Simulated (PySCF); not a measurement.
# C₆O₆W: NMR shieldings

What do calculations give for the NMR shieldings of C₆O₆W (`[O+]#[C-]->[W](<-[C-]#[O+])(<-[C-]#[O+])(<-[C-]#[O+])(<-[C-]#[O+])<-[C-]#[O+]`)?

Programs: PySCF 2.14.0, with routines of our own; each step states its level. All values are computed. Atoms count from 0.

4 further runs of the same task are left out: 4 for a known fault of the program.

### 1 The starting structure

13 atoms, charge 0, multiplicity 1; geometry from: GFN2-xTB.

### 2 Optimising the geometry at PBE0-D3(BJ)/def2-SVP

Job settings and geometry (Å):

```
{"job": {"xc": "PBE0", "basis": "def2-SVP", "d3": "d3bj", "grid": 1, "maxiter": 30, "shake": 0.03, "kind": "geom"}, "charge": 0, "multiplicity": 1}
W      0.061730    -0.077160     0.012250
C     -0.027310    -0.016710     2.003520
O     -0.078710    -0.011510     3.120960
C      0.109490     0.010360    -2.021220
O      0.007440    -0.012110    -3.178930
C      1.999270     0.022910    -0.001240
O      3.176500     0.007520     0.008260
C     -1.963570     0.007180    -0.022930
O     -3.152110     0.001310     0.046090
C     -0.017730     2.002610     0.033030
O     -0.043900     3.137830     0.032020
C      0.028220    -2.007730     0.018730
O     -0.068680    -3.116640    -0.028340
```

Command:

```bash
$ OMP_NUM_THREADS=1 python heavy_run.py task.json out
```

The driver reads the jobs from task.json and runs them one after another.

Log:

```text
step   0  E = -745.93020261  max force = 0.122604
step   1  E = -745.96340864  max force = 0.025548
step   2  E = -745.96498391  max force = 0.011963
step   3  E = -745.96556851  max force = 0.006099
step   4  E = -745.96576063  max force = 0.002925
step   5  E = -745.96579868  max force = 0.000568
step   6  E = -745.96581711  max force = 0.000522
step   7  E = -745.96581877  max force = 0.000371
optimisation converged
```

Wall time 3.9 min (1 thread of Arm Neoverse V2, shared host); peak memory 1.1 GiB.

Step by step:

| step | energy from step 0 (eV) | largest force component (eV/Å) |
| --- | --- | --- |
| 0 | 0.0000 | 6.3046 |
| 1 | -0.9036 | 1.3137 |
| 2 | -0.9464 | 0.6152 |
| 3 | -0.9624 | 0.3136 |
| 4 | -0.9676 | 0.1504 |
| 5 | -0.9686 | 0.0292 |
| 6 | -0.9691 | 0.0268 |
| 7 | -0.9692 | 0.0191 |

Close pairs (by a distance rule), those that changed most:

| bond | before (Å) | after (Å) | change (Å) |
| --- | --- | --- | --- |
| W0–C11 | 1.931 | 2.073 | +0.142 |
| W0–C5 | 1.940 | 2.073 | +0.132 |
| W0–C1 | 1.994 | 2.072 | +0.078 |
| C7–O8 | 1.191 | 1.142 | -0.049 |
| W0–C7 | 2.027 | 2.072 | +0.045 |
| W0–C3 | 2.036 | 2.072 | +0.036 |
| C5–O6 | 1.177 | 1.142 | -0.036 |
| C11–O12 | 1.114 | 1.142 | +0.028 |

The end geometry stands in the next job.

| at the end point | value |
| --- | --- |
| point group (found at 0.08 Å tolerance) | Oh |
| rotational constants (GHz, main isotopes) | 0.583, 0.583, 0.582 |
| dipole moment (D) | 0.01 |

### 3 NMR shieldings: PBE/pcSseg-1 W:us-x2c-TZVPall-2c, spin–orbit

Job settings and geometry (Å):

```
{"job": {"xc": "PBE", "basis": {"default": "pcSseg-1", "W": "us-x2c-TZVPall-2c"}, "rel": "so", "kind": "hnmr"}, "charge": 0, "multiplicity": 1}
W      0.002886    -0.004240     0.001798
C     -0.016068    -0.014990     2.074133
O     -0.030390    -0.020943     3.215880
C      0.019645     0.007528    -2.070307
O      0.029496     0.015171    -3.212109
C      2.075405     0.002040     0.020269
O      3.217176     0.005275     0.031181
C     -2.069214    -0.009733    -0.017756
O     -3.210976    -0.013925    -0.031129
C      0.002390     2.067756     0.011987
O     -0.000117     3.209638     0.017744
C      0.004301    -2.076989    -0.007702
O      0.006105    -3.218727    -0.011789
```

With the program's defaults for keys left out, this is: PBE/pcSseg-1 W:us-x2c-TZVPall-2c GIAO NMR shielding, X2C with spin-orbit coupling, screened-nuclear two-electron part, Gaussian nuclei, gas phase.

Log:

```text
spin-free SCF
coarse grid: 71096 points
cycle   1  E = -16821.7862664960  dE =  2.390e+00  |g| = 3.238e+00  |ddm| = 4.360e+00
cycle   2  E = -16781.8562472993  dE =  3.993e+01  |g| = 1.425e+01  |ddm| = 1.763e+01
cycle   3  E = -16822.0688462196  dE = -4.021e+01  |g| = 3.081e+00  |ddm| = 1.548e+01
cycle   4  E = -16823.0038123422  dE = -9.350e-01  |g| = 1.837e+00  |ddm| = 2.414e+00
cycle   5  E = -16823.5557904730  dE = -5.520e-01  |g| = 5.833e-01  |ddm| = 1.109e+00
cycle   6  E = -16823.6105277931  dE = -5.474e-02  |g| = 8.802e-02  |ddm| = 4.379e-01
cycle   7  E = -16823.6109200204  dE = -3.922e-04  |g| = 8.144e-02  |ddm| = 1.307e-01
cycle   8  E = -16823.6122336083  dE = -1.314e-03  |g| = 3.025e-02  |ddm| = 7.162e-02
cycle   9  E = -16823.6124412533  dE = -2.076e-04  |g| = 8.645e-03  |ddm| = 3.226e-02
cycle  10  E = -16823.6124515376  dE = -1.028e-05  |g| = 4.990e-03  |ddm| = 9.502e-03
cycle  11  E = -16823.6124576964  dE = -6.159e-06  |g| = 7.019e-04  |ddm| = 4.714e-03
final grid: 150088 points
cycle  12  E = -16823.5949328446  dE = -2.216e-05  |g| = 3.081e-03  |ddm| = 6.800e-03
cycle  13  E = -16823.5948990880  dE =  3.376e-05  |g| = 1.345e-02  |ddm| = 1.084e-02
cycle  14  E = -16823.5949345150  dE = -3.543e-05  |g| = 6.209e-04  |ddm| = 8.742e-03
cycle  15  E = -16823.5949343618  dE =  1.532e-07  |g| = 9.737e-04  |ddm| = 1.315e-03
cycle  16  E = -16823.5949345904  dE = -2.286e-07  |g| = 1.807e-04  |ddm| = 9.287e-04
cycle  17  E = -16823.5949345950  dE = -4.573e-09  |g| = 1.050e-04  |ddm| = 2.101e-04
cycle  18  E = -16823.5949345976  dE = -2.656e-09  |g| = 5.020e-06  |ddm| = 8.418e-05
converged SCF energy = -16823.5949345976
two-component SCF
cycle   1  E = -16816.2855827482  dE = -1.682e+04  |FDS-SDF| = 3.177e+02
cycle   2  E = -16835.4944822458  dE = -1.921e+01  |FDS-SDF| = 5.821e-01
cycle   3  E = -16835.4940787845  dE =  4.035e-04  |FDS-SDF| = 1.095e-01
cycle   4  E = -16835.4853898692  dE =  8.689e-03  |FDS-SDF| = 2.330e-01
cycle   5  E = -16835.4935190425  dE = -8.129e-03  |FDS-SDF| = 7.854e-02
cycle   6  E = -16835.4946863506  dE = -1.167e-03  |FDS-SDF| = 2.360e-02
cycle   7  E = -16835.4947808932  dE = -9.454e-05  |FDS-SDF| = 4.278e-03
cycle   8  E = -16835.4947853563  dE = -4.463e-06  |FDS-SDF| = 1.422e-04
cycle   9  E = -16835.4947853572  dE = -8.986e-10  |FDS-SDF| = 2.855e-05
converged, E = -16835.4947853572

Field gradients (au) and densities at the nuclei (bohr^-3)
atom        Vxx        Vyy        Vzz        centre      nuclear mean
  0 W     -0.0020    -0.0048     0.0068    1391575.941    1315399.150
  1 C      0.3412     0.3418    -0.6830        115.248        115.248
  2 O      0.1277     0.1288    -0.2565        282.753        282.753
  3 C      0.3412     0.3417    -0.6829        115.248        115.248
  4 O      0.1275     0.1287    -0.2563        282.753        282.753
  5 C      0.3415     0.3416    -0.6831        115.248        115.248
  6 O      0.1282     0.1285    -0.2567        282.754        282.753
  7 C      0.3414     0.3415    -0.6829        115.248        115.248
  8 O      0.1280     0.1283    -0.2563        282.753        282.753
  9 C      0.3414     0.3415    -0.6828        115.248        115.248
 10 O      0.1278     0.1281    -0.2560        282.753        282.753
 11 C      0.3415     0.3416    -0.6832        115.248        115.248
 12 O      0.1284     0.1287    -0.2572        282.754        282.753
without picture change
  0 W                            0.0102                   3604476.728

Core orbital energies (eV)
atom   shell        mean    spread
  0 W  1s       -69242.253   0.000
  0 W  2s       -11948.454   0.000
  0 W  3s        -2751.071   0.000
  0 W  4s         -565.922   0.000
  0 W  5s          -77.772   0.000
  0 W  6s          -18.423   0.000
  0 W  2p1/2    -11424.079   0.000
  0 W  2p3/2    -10078.943   0.000
  0 W  3p1/2     -2518.287   0.000
  0 W  3p3/2     -2226.784   0.000
  0 W  4p1/2      -469.421   0.000
  0 W  4p3/2      -401.839   0.000
  0 W  5p1/2       -49.352   0.000
  0 W  5p3/2       -39.809   0.002
  0 W  3d3/2     -1835.706   0.000
  0 W  3d5/2     -1772.565   0.009
  0 W  4d3/2      -243.547   0.000
  0 W  4d5/2      -231.034   0.038
  0 W  4f5/2       -32.710   0.058
  0 W  4f7/2       -30.529   0.091

vertical triplet (scalar unrestricted SCF): 3.363 eV

Shielding tensors (ppm)
atom      isotropic    diamagn.    paramagn.     s11        s22        s33       span
  0 W      8277.65     7786.74      490.90    8276.01    8277.72    8279.21       3.20
  1 C       -11.78      255.86     -267.64    -149.66    -149.58     263.91     413.57
  2 O       -76.65      401.49     -478.14    -290.96    -290.71     351.71     642.67
  3 C       -11.78      255.87     -267.65    -149.67    -149.59     263.91     413.58
  4 O       -76.61      401.50     -478.12    -290.91    -290.66     351.72     642.64
  5 C       -11.78      255.86     -267.64    -149.63    -149.60     263.89     413.52
  6 O       -76.68      401.49     -478.17    -290.88    -290.83     351.66     642.54
  7 C       -11.76      255.87     -267.64    -149.63    -149.60     263.93     413.56
  8 O       -76.57      401.51     -478.07    -290.77    -290.72     351.78     642.55
  9 C       -11.78      255.87     -267.65    -149.65    -149.63     263.92     413.56
 10 O       -76.60      401.51     -478.11    -290.80    -290.74     351.73     642.54
 11 C       -11.75      255.86     -267.62    -149.59    -149.57     263.90     413.49
 12 O       -76.63      401.49     -478.12    -290.83    -290.76     351.71     642.54
```

Wall time 4.6 min (1 thread of Arm Neoverse V2, shared host); peak memory 1.9 GiB.

Key values:

| quantity | value |
| --- | --- |
| energy from spin-orbit coupling | -11.8999 Eh |

### 4 NMR shieldings: PBE/pcSseg-1 W:us-x2c-TZVPall-2c, spin-free

The job, as its differences from that of step 3:

```diff
@@ -1,2 +1,2 @@
-{"job": {"xc": "PBE", "basis": {"default": "pcSseg-1", "W": "us-x2c-TZVPall-2c"}, "rel": "so", "kind": "hnmr"}, "charge": 0, "multiplicity": 1}
+{"job": {"xc": "PBE", "basis": {"default": "pcSseg-1", "W": "us-x2c-TZVPall-2c"}, "rel": "sf", "kind": "hnmr"}, "charge": 0, "multiplicity": 1}
 W      0.002886    -0.004240     0.001798
```

Method: PBE/pcSseg-1 W:us-x2c-TZVPall-2c GIAO NMR shielding, spin-free X2C, Gaussian nuclei, gas phase.

Log:

```text
spin-free SCF
coarse grid: 71096 points
cycle   1  E = -16821.7862664960  dE =  2.390e+00  |g| = 3.238e+00  |ddm| = 4.360e+00
cycle   2  E = -16781.8562472993  dE =  3.993e+01  |g| = 1.425e+01  |ddm| = 1.763e+01
cycle   3  E = -16822.0688462196  dE = -4.021e+01  |g| = 3.081e+00  |ddm| = 1.548e+01
cycle   4  E = -16823.0038123422  dE = -9.350e-01  |g| = 1.837e+00  |ddm| = 2.414e+00
cycle   5  E = -16823.5557904730  dE = -5.520e-01  |g| = 5.833e-01  |ddm| = 1.109e+00
cycle   6  E = -16823.6105277931  dE = -5.474e-02  |g| = 8.802e-02  |ddm| = 4.379e-01
cycle   7  E = -16823.6109200204  dE = -3.922e-04  |g| = 8.144e-02  |ddm| = 1.307e-01
cycle   8  E = -16823.6122336083  dE = -1.314e-03  |g| = 3.025e-02  |ddm| = 7.162e-02
cycle   9  E = -16823.6124412533  dE = -2.076e-04  |g| = 8.645e-03  |ddm| = 3.226e-02
cycle  10  E = -16823.6124515376  dE = -1.028e-05  |g| = 4.990e-03  |ddm| = 9.502e-03
cycle  11  E = -16823.6124576964  dE = -6.159e-06  |g| = 7.019e-04  |ddm| = 4.714e-03
final grid: 150088 points
cycle  12  E = -16823.5949328446  dE = -2.216e-05  |g| = 3.081e-03  |ddm| = 6.800e-03
cycle  13  E = -16823.5948990880  dE =  3.376e-05  |g| = 1.345e-02  |ddm| = 1.084e-02
cycle  14  E = -16823.5949345150  dE = -3.543e-05  |g| = 6.209e-04  |ddm| = 8.742e-03
cycle  15  E = -16823.5949343618  dE =  1.532e-07  |g| = 9.737e-04  |ddm| = 1.315e-03
cycle  16  E = -16823.5949345904  dE = -2.286e-07  |g| = 1.807e-04  |ddm| = 9.287e-04
cycle  17  E = -16823.5949345950  dE = -4.573e-09  |g| = 1.050e-04  |ddm| = 2.101e-04
cycle  18  E = -16823.5949345976  dE = -2.656e-09  |g| = 5.020e-06  |ddm| = 8.418e-05
converged SCF energy = -16823.5949345976
check of the scalar solution
cycle   1  E = -16823.5949345979  dE = -1.682e+04  |FDS-SDF| = 5.020e-06
cycle   2  E = -16823.5949345976  dE =  2.801e-10  |FDS-SDF| = 1.606e-05
converged, E = -16823.5949345976

Field gradients (au) and densities at the nuclei (bohr^-3)
atom        Vxx        Vyy        Vzz        centre      nuclear mean
  0 W     -0.0018    -0.0045     0.0063    1384899.593    1308822.948
  1 C      0.3413     0.3418    -0.6831        115.248        115.247
  2 O      0.1274     0.1285    -0.2559        282.753        282.752
  3 C      0.3413     0.3418    -0.6830        115.247        115.247
  4 O      0.1272     0.1284    -0.2557        282.753        282.752
  5 C      0.3415     0.3417    -0.6832        115.248        115.248
  6 O      0.1279     0.1282    -0.2561        282.753        282.753
  7 C      0.3414     0.3416    -0.6830        115.247        115.247
  8 O      0.1277     0.1280    -0.2557        282.753        282.752
  9 C      0.3414     0.3415    -0.6829        115.247        115.247
 10 O      0.1275     0.1278    -0.2554        282.753        282.752
 11 C      0.3416     0.3417    -0.6833        115.248        115.248
 12 O      0.1281     0.1284    -0.2566        282.753        282.753
without picture change
  0 W                            0.0105                   3604968.115

Core orbital energies (eV)
atom   shell        mean    spread
  0 W  1s       -69255.716   0.000
  0 W  2s       -11951.516   0.000
  0 W  3s        -2752.012   0.000
  0 W  4s         -566.192   0.000
  0 W  5s          -77.834   0.000
  0 W  6s          -18.426   0.000
  0 W  2p       -10488.490   0.000
  0 W  3p        -2316.320   0.000
  0 W  4p         -422.523   0.001
  0 W  5p          -42.694   0.004
  0 W  3d        -1798.190   0.014
  0 W  4d         -236.125   0.063
  0 W  4f          -31.570   0.111

Shielding tensors (ppm)
atom      isotropic    diamagn.    paramagn.     s11        s22        s33       span
  0 W      4742.92     8909.28    -4166.37    4741.12    4742.95    4744.69       3.57
  1 C       -20.82      255.13     -275.95    -165.45    -165.44     268.44     433.89
  2 O       -75.55      401.00     -476.55    -290.65    -290.39     354.39     645.04
  3 C       -20.82      255.13     -275.95    -165.45    -165.44     268.45     433.90
  4 O       -75.51      401.01     -476.52    -290.60    -290.34     354.40     645.01
  5 C       -20.82      255.13     -275.94    -165.45    -165.44     268.43     433.88
  6 O       -75.58      401.00     -476.58    -290.57    -290.52     354.35     644.92
  7 C       -20.81      255.14     -275.95    -165.45    -165.43     268.46     433.91
  8 O       -75.47      401.01     -476.48    -290.46    -290.40     354.46     644.92
  9 C       -20.82      255.14     -275.96    -165.46    -165.46     268.45     433.91
 10 O       -75.50      401.01     -476.51    -290.49    -290.42     354.42     644.91
 11 C       -20.79      255.13     -275.92    -165.41    -165.41     268.44     433.85
 12 O       -75.53      401.00     -476.52    -290.52    -290.45     354.39     644.91
```

Run time: 78 s. Hardware: 1 thread of Arm Neoverse V2, shared host; peak memory 1.6 GiB.

### 5 Shieldings side by side

| run | W0 | C7 | C11 | C9 | C1 | C5 | C3 | time |
| --- | --- | --- | --- | --- | --- | --- | --- | --- |
| step 3, PBE/pcSseg-1 W:us-x2c-TZVPall-2c, spin–orbit | 8277.6 | -11.8 | -11.8 | -11.8 | -11.8 | -11.8 | -11.8 | 4.6 min |
| step 4, PBE/pcSseg-1 W:us-x2c-TZVPall-2c, spin-free | 4742.9 | -20.8 | -20.8 | -20.8 | -20.8 | -20.8 | -20.8 | 78 s |

### 6 Outcome

| quantity | value |
| --- | --- |
| point group | Oh |
| rotational constants (main isotopes) | 0.58, 0.58, 0.58 GHz |
| energy from spin-orbit coupling (step 3, PBE/pcSseg-1 W:us-x2c-TZVPall-2c, spin–orbit) | -11.8999 Eh |
| shieldings (step 3, PBE/pcSseg-1 W:us-x2c-TZVPall-2c, spin–orbit) | W0 8277.6, C1 -11.8, O2 -76.7, C3 -11.8, O4 -76.6, C5 -11.8, O6 -76.7, C7 -11.8, O8 -76.6, C9 -11.8, O10 -76.6, C11 -11.8, O12 -76.6 ppm |
| shieldings (step 4, PBE/pcSseg-1 W:us-x2c-TZVPall-2c, spin-free) | W0 4742.9, C1 -20.8, O2 -75.5, C3 -20.8, O4 -75.5, C5 -20.8, O6 -75.6, C7 -20.8, O8 -75.5, C9 -20.8, O10 -75.5, C11 -20.8, O12 -75.5 ppm |

The start was shaken at random, so part of the energy gained undoes that. Relaxing lowered the energy by 0.969 eV in 7 steps; the close pair that moved most is W0–C11, from 1.931 to 2.073 Å. No frequency check was run at this level, so the end point may be a saddle. A contracted two-component basis is stiff near heavy nuclei, so the absolute shieldings of the heavy atoms from it are rough. W0 moves most between the runs, by 3535 ppm; the labels say what changes from run to run.
